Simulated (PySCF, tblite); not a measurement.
# C₇H₉O₂−: dynamics, then NMR shifts on frames, part 2 of 2

tblite 0.8.0 and PySCF 2.14.0. Atoms count from 0. The steps go on from the part before.

## (5) NMR shieldings: 625 fs, PBE0/pcSseg-1

What the job is given:

```
{"job": {"kind": "nmr", "xc": "PBE0", "basis": "pcSseg-1", "pop": false}, "charge": -1, "multiplicity": 1}
C      3.654400    -0.132100     0.493700
C      2.270200    -0.412600     0.076600
C      1.155600    -0.697500    -0.212400
C     -0.208300    -0.963800    -0.633300
C     -1.330500    -1.191600     0.413700
C     -1.214300    -0.205000     1.548600
C     -2.661200    -0.815700    -0.342500
O     -3.467200    -1.731500    -0.454900
O     -2.724300     0.304800    -0.820200
H      3.545400     0.666200     1.231600
H      4.259000     0.248900    -0.359400
H      4.156100    -1.010900     0.893100
H     -0.247300    -1.870300    -1.243900
H     -0.533000    -0.058800    -1.153800
H     -1.445200    -2.279900     0.666600
H     -0.490300    -0.292800     2.318800
H     -2.141800    -0.011100     2.127200
H     -1.037200     0.676900     1.053900
```

Level: GIAO PBE0/pcSseg-1 NMR shielding, non-relativistic, gas phase.

Log:

```text
coarse grid: 15360 points
cycle   1  E = -421.7315543538  dE =  1.402e+00  |g| = 1.112e+00  |ddm| = 4.299e+00
cycle   2  E = -419.7580240813  dE =  1.974e+00  |g| = 2.409e+00  |ddm| = 1.923e+01
cycle   3  E = -421.8815853236  dE = -2.124e+00  |g| = 5.875e-01  |ddm| = 1.936e+01
cycle   4  E = -421.9642849705  dE = -8.270e-02  |g| = 2.481e-01  |ddm| = 6.398e-01
cycle   5  E = -421.9728412295  dE = -8.556e-03  |g| = 1.736e-01  |ddm| = 4.147e-01
cycle   6  E = -421.9799981848  dE = -7.157e-03  |g| = 4.039e-02  |ddm| = 1.789e-01
cycle   7  E = -421.9803413573  dE = -3.432e-04  |g| = 1.540e-02  |ddm| = 6.738e-02
cycle   8  E = -421.9803837790  dE = -4.242e-05  |g| = 6.445e-03  |ddm| = 1.917e-02
cycle   9  E = -421.9803920612  dE = -8.282e-06  |g| = 1.178e-03  |ddm| = 6.787e-03
final grid: 149224 points
cycle  10  E = -422.0573249559  dE = -3.367e-05  |g| = 1.169e-02  |ddm| = 5.428e-02
cycle  11  E = -422.0572913140  dE =  3.364e-05  |g| = 1.781e-02  |ddm| = 2.538e-02
cycle  12  E = -422.0573514076  dE = -6.009e-05  |g| = 1.794e-03  |ddm| = 1.599e-02
cycle  13  E = -422.0573520950  dE = -6.873e-07  |g| = 4.715e-04  |ddm| = 1.827e-03
cycle  14  E = -422.0573521380  dE = -4.301e-08  |g| = 1.967e-04  |ddm| = 5.553e-04
cycle  15  E = -422.0573521470  dE = -9.079e-09  |g| = 3.119e-05  |ddm| = 2.182e-04
cycle  16  E = -422.0573521473  dE = -2.233e-10  |g| = 6.880e-06  |ddm| = 4.449e-05
converged SCF energy = -422.0573521473

GIAO shielding tensors (ppm)
atom      isotropic    diamagn.    paramagn.     s11        s22        s33       span
  0 C      179.435     254.007     -74.572    168.839    177.663    191.801     22.962
  1 C      114.804     269.848    -155.044     31.444     42.763    270.205    238.761
  2 C       92.133     259.928    -167.795     -3.225      6.206    273.418    276.643
  3 C      159.571     253.522     -93.951    138.598    163.212    176.904     38.307
  4 C      137.372     247.194    -109.822    106.161    146.155    159.800     53.639
  5 C      173.603     249.216     -75.613    160.067    171.355    189.386     29.318
  6 C       13.910     245.435    -231.525    -66.409     40.477     67.661    134.070
  7 O      -18.726     402.360    -421.086   -201.345    -59.231    204.397    405.742
  8 O       67.035     410.718    -343.683    -99.912     -6.415    307.432    407.344
  9 H       29.405      31.425      -2.019     23.530     28.808     35.879     12.349
 10 H       29.548      28.479       1.069     24.449     27.859     36.336     11.887
 11 H       29.968      28.725       1.243     24.823     28.379     36.703     11.880
 12 H       29.299      31.075      -1.776     23.273     30.026     34.598     11.325
 13 H       28.139      31.317      -3.178     22.649     27.408     34.359     11.710
 14 H       29.016      32.810      -3.795     25.991     27.090     33.966      7.974
 15 H       31.838      33.374      -1.536     27.032     30.662     37.819     10.787
 16 H       30.786      29.943       0.843     26.155     28.752     37.451     11.296
 17 H       32.140      34.121      -1.982     29.487     31.103     35.829      6.342
```

It took 76 s on 1 thread of Intel Xeon at 2.50GHz, shared host; peak memory 1 GiB.

This run: δ C6 173.0, C2 94.8, C1 72.1, C4 49.6, H13 3.58, H14 2.70 ppm.

## (6) NMR shieldings: 800 fs, PBE0/pcSseg-1

What the job is given:

```
{"job": {"kind": "nmr", "xc": "PBE0", "basis": "pcSseg-1", "pop": false}, "charge": -1, "multiplicity": 1}
C      3.586800    -0.468000     0.438100
C      2.302200    -0.578400    -0.219600
C      1.149600    -0.694800    -0.495000
C     -0.188800    -0.865800    -0.998000
C     -1.106800    -1.121200     0.189200
C     -0.825500    -0.157500     1.351600
C     -2.699200    -0.823500    -0.131000
O     -3.540200    -1.563700     0.411100
O     -2.856600     0.133300    -0.871300
H      3.954200     0.563100     0.296500
H      4.281900    -1.138700     0.072600
H      3.353400    -0.601000     1.438500
H     -0.266700    -1.667600    -1.739900
H     -0.685200    -0.026500    -1.516200
H     -1.042600    -2.172000     0.529200
H      0.152500    -0.243200     1.858100
H     -1.556200    -0.424300     2.142700
H     -1.099800     0.899500     1.201100
```

Method: GIAO PBE0/pcSseg-1 NMR shielding, non-relativistic, gas phase.

Log:

```text
coarse grid: 15360 points
cycle   1  E = -421.7339095728  dE =  1.332e+00  |g| = 1.108e+00  |ddm| = 4.202e+00
cycle   2  E = -421.4316261010  dE =  3.023e-01  |g| = 1.715e+00  |ddm| = 4.164e+00
cycle   3  E = -421.9728460778  dE = -5.412e-01  |g| = 1.759e-01  |ddm| = 3.023e+00
cycle   4  E = -421.9795549956  dE = -6.709e-03  |g| = 6.181e-02  |ddm| = 3.005e-01
cycle   5  E = -421.9803664456  dE = -8.115e-04  |g| = 2.451e-02  |ddm| = 8.455e-02
cycle   6  E = -421.9804795426  dE = -1.131e-04  |g| = 1.099e-02  |ddm| = 3.259e-02
cycle   7  E = -421.9805066616  dE = -2.712e-05  |g| = 2.657e-03  |ddm| = 1.030e-02
cycle   8  E = -421.9805083439  dE = -1.682e-06  |g| = 4.103e-04  |ddm| = 3.409e-03
final grid: 149224 points
cycle   9  E = -422.0568727132  dE = -3.151e-05  |g| = 1.233e-02  |ddm| = 4.926e-02
cycle  10  E = -422.0568337021  dE =  3.901e-05  |g| = 1.895e-02  |ddm| = 2.770e-02
cycle  11  E = -422.0569025162  dE = -6.881e-05  |g| = 1.851e-03  |ddm| = 1.776e-02
cycle  12  E = -422.0569032274  dE = -7.111e-07  |g| = 4.609e-04  |ddm| = 1.744e-03
cycle  13  E = -422.0569032657  dE = -3.833e-08  |g| = 2.195e-04  |ddm| = 5.711e-04
cycle  14  E = -422.0569032767  dE = -1.105e-08  |g| = 3.689e-05  |ddm| = 2.493e-04
cycle  15  E = -422.0569032770  dE = -3.057e-10  |g| = 8.246e-06  |ddm| = 4.850e-05
converged SCF energy = -422.0569032770

GIAO shielding tensors (ppm)
atom      isotropic    diamagn.    paramagn.     s11        s22        s33       span
  0 C      186.926     257.419     -70.493    176.732    185.156    198.888     22.156
  1 C      111.059     275.048    -163.989     33.553     36.363    263.262    229.709
  2 C       92.965     261.470    -168.506     -1.695      6.401    274.188    275.883
  3 C      163.454     247.836     -84.382    150.369    160.174    179.820     29.452
  4 C      135.735     248.023    -112.288    104.239    146.272    156.695     52.456
  5 C      164.967     245.773     -80.806    149.854    157.712    187.335     37.481
  6 C       14.149     245.887    -231.738    -71.272     53.908     59.811    131.083
  7 O       15.254     402.912    -387.658   -151.046    -23.128    219.935    370.981
  8 O       45.336     408.501    -363.165   -141.813    -20.233    298.055    439.868
  9 H       29.832      31.233      -1.400     24.272     28.344     36.881     12.608
 10 H       31.756      30.031       1.725     26.488     29.671     39.109     12.621
 11 H       30.538      35.043      -4.506     23.916     30.906     36.792     12.876
 12 H       29.968      29.757       0.211     24.930     29.012     35.963     11.033
 13 H       28.183      29.248      -1.065     24.164     26.410     33.976      9.812
 14 H       29.809      32.948      -3.139     25.816     29.353     34.257      8.441
 15 H       30.386      32.459      -2.073     25.617     29.848     35.694     10.077
 16 H       29.899      30.483      -0.584     25.573     28.688     35.437      9.864
 17 H       30.442      31.468      -1.026     27.256     28.830     35.241      7.985
```

It took 80 s on 1 thread of Intel Xeon at 2.50GHz, shared host; peak memory 0.88 GiB.

This run: δ C6 172.8, C2 94.0, C1 75.9, C4 51.2, H13 3.53, H14 1.91 ppm.

## (7) NMR shieldings: 1000 fs, PBE0/pcSseg-1

What the job is given:

```
{"job": {"kind": "nmr", "xc": "PBE0", "basis": "pcSseg-1", "pop": false}, "charge": -1, "multiplicity": 1}
C      3.866900    -0.603300     0.175000
C      2.441900    -0.536600    -0.089200
C      1.289800    -0.467100    -0.444700
C     -0.147600    -0.586800    -0.763600
C     -1.084100    -1.025400     0.414900
C     -1.154000     0.232800     1.368500
C     -2.533900    -1.227500    -0.270400
O     -3.280500    -2.173400    -0.003500
O     -2.843800    -0.233200    -0.985300
H      4.187300    -1.631800     0.380800
H      4.077000     0.056300     1.027900
H      4.394900    -0.187500    -0.685800
H     -0.234500    -1.247400    -1.608900
H     -0.531400     0.365600    -1.131700
H     -0.651400    -1.896900     0.852100
H     -0.061100     0.434500     1.581600
H     -1.544100    -0.048100     2.350200
H     -1.748600     0.992600     0.858700
```

Level: GIAO PBE0/pcSseg-1 NMR shielding, non-relativistic, gas phase.

Log:

```text
coarse grid: 15360 points
cycle   1  E = -421.7327357621  dE =  1.123e+00  |g| = 1.121e+00  |ddm| = 4.092e+00
cycle   2  E = -419.6686586506  dE =  2.064e+00  |g| = 2.479e+00  |ddm| = 1.644e+01
cycle   3  E = -421.8879929115  dE = -2.219e+00  |g| = 5.740e-01  |ddm| = 1.649e+01
cycle   4  E = -421.9674796811  dE = -7.949e-02  |g| = 2.651e-01  |ddm| = 6.678e-01
cycle   5  E = -421.9763210490  dE = -8.841e-03  |g| = 1.846e-01  |ddm| = 4.071e-01
cycle   6  E = -421.9847798102  dE = -8.459e-03  |g| = 4.255e-02  |ddm| = 2.041e-01
cycle   7  E = -421.9851732807  dE = -3.935e-04  |g| = 1.550e-02  |ddm| = 7.850e-02
cycle   8  E = -421.9852132654  dE = -3.998e-05  |g| = 6.756e-03  |ddm| = 1.773e-02
cycle   9  E = -421.9852220160  dE = -8.751e-06  |g| = 1.487e-03  |ddm| = 6.869e-03
final grid: 149224 points
cycle  10  E = -422.0628722549  dE = -3.762e-05  |g| = 1.131e-02  |ddm| = 5.880e-02
cycle  11  E = -422.0628406294  dE =  3.163e-05  |g| = 1.727e-02  |ddm| = 2.832e-02
cycle  12  E = -422.0628973778  dE = -5.675e-05  |g| = 1.934e-03  |ddm| = 1.772e-02
cycle  13  E = -422.0628981692  dE = -7.914e-07  |g| = 4.491e-04  |ddm| = 1.902e-03
cycle  14  E = -422.0628982030  dE = -3.376e-08  |g| = 2.496e-04  |ddm| = 5.466e-04
cycle  15  E = -422.0628982180  dE = -1.508e-08  |g| = 3.875e-05  |ddm| = 2.517e-04
cycle  16  E = -422.0628982184  dE = -3.257e-10  |g| = 1.119e-05  |ddm| = 5.450e-05
converged SCF energy = -422.0628982184

GIAO shielding tensors (ppm)
atom      isotropic    diamagn.    paramagn.     s11        s22        s33       span
  0 C      179.985     253.282     -73.297    172.049    174.902    193.003     20.954
  1 C      112.747     269.584    -156.837     28.239     35.783    274.218    245.978
  2 C       87.607     261.579    -173.973     -8.631      1.242    270.208    278.839
  3 C      154.662     254.752    -100.090    133.308    157.402    173.276     39.968
  4 C      135.132     249.181    -114.049    109.606    138.225    157.566     47.960
  5 C      160.293     250.041     -89.747    144.297    153.944    182.640     38.343
  6 C        8.433     242.841    -234.408    -76.959     42.031     60.226    137.185
  7 O      -27.765     401.314    -429.079   -204.373   -110.519    231.599    435.972
  8 O       12.726     409.643    -396.917   -172.697    -46.374    257.249    429.947
  9 H       29.656      28.286       1.369     24.389     28.150     36.428     12.040
 10 H       29.585      30.298      -0.713     24.104     28.449     36.201     12.097
 11 H       29.623      28.764       0.859     24.222     28.267     36.380     12.158
 12 H       29.938      32.260      -2.322     24.150     30.748     34.916     10.766
 13 H       29.114      32.579      -3.466     24.692     28.445     34.204      9.512
 14 H       30.713      34.679      -3.965     27.808     30.211     34.121      6.314
 15 H       29.451      32.689      -3.237     24.480     30.356     33.518      9.037
 16 H       30.514      31.147      -0.634     26.828     27.948     36.765      9.937
 17 H       29.292      31.154      -1.862     25.697     28.778     33.402      7.704
```

It took 81 s on 1 thread of Intel Xeon at 2.50GHz, shared host; peak memory 0.88 GiB.

In short: δ C6 178.5, C2 99.3, C1 74.2, C4 51.8, H13 2.60, H17 2.42 ppm.

## (8) Comparing the runs: NMR shifts

Shifts (ppm) of some atoms, chosen among heavy atoms and hydrogens apart, with basis size and wall time:

```
  frame     C2    C3    C5    H17    H15     O7     O8  functions  time
 250 fs  104.1  32.3  28.8   2.00   1.89  336.8  335.5        198  81 s
 425 fs  100.4  29.3  22.8   0.16   1.61  331.2  309.6        198  82 s
 625 fs   94.8  27.4  13.3  -0.42  -0.12  354.8  269.0        198  76 s
 800 fs   94.0  23.5  22.0   1.27   1.33  320.8  290.7        198  80 s
1000 fs   99.3  32.3  26.6   2.42   2.27  363.8  323.4        198  81 s
```

## (9) Summary of results

The summary covers parts 1 to 2.

| quantity | value |
| --- | --- |
| thermostat | 300 K |
| mean temperature, second half | 290 K |
| mean potential energy above the minimum | 0.54 eV |
| 13C shifts against TMS (PBE0/pcSseg-1, 250 fs) | 175.8, 104.1, 78.2, 48.2, 32.3, 28.8, 6.3 ppm |
| 1H shifts against TMS (PBE0/pcSseg-1, 250 fs) | 3.23, 3.14, 2.55, 2.27, 2.00, 1.89, 1.62, 1.31, 1.04 ppm |
| 17O shifts against H2O (PBE0/pcSseg-1, 250 fs) | 336.8, 335.5 ppm |
| range of the shift of O8 | 269.0 to 335.5 ppm |

What this shows: In the second half the potential energy averages 0.54 eV above the minimum; equipartition over 48 harmonic modes at 300 K would give 0.62 eV. With 18 atoms the temperature swings widely (202 to 420 K). Shifts at one fixed geometry are not the observed spectrum, which averages over the motion. Across the 5 runs the shift of O8 moves most, between 269.0 (625 fs) and 335.5 ppm (250 fs).
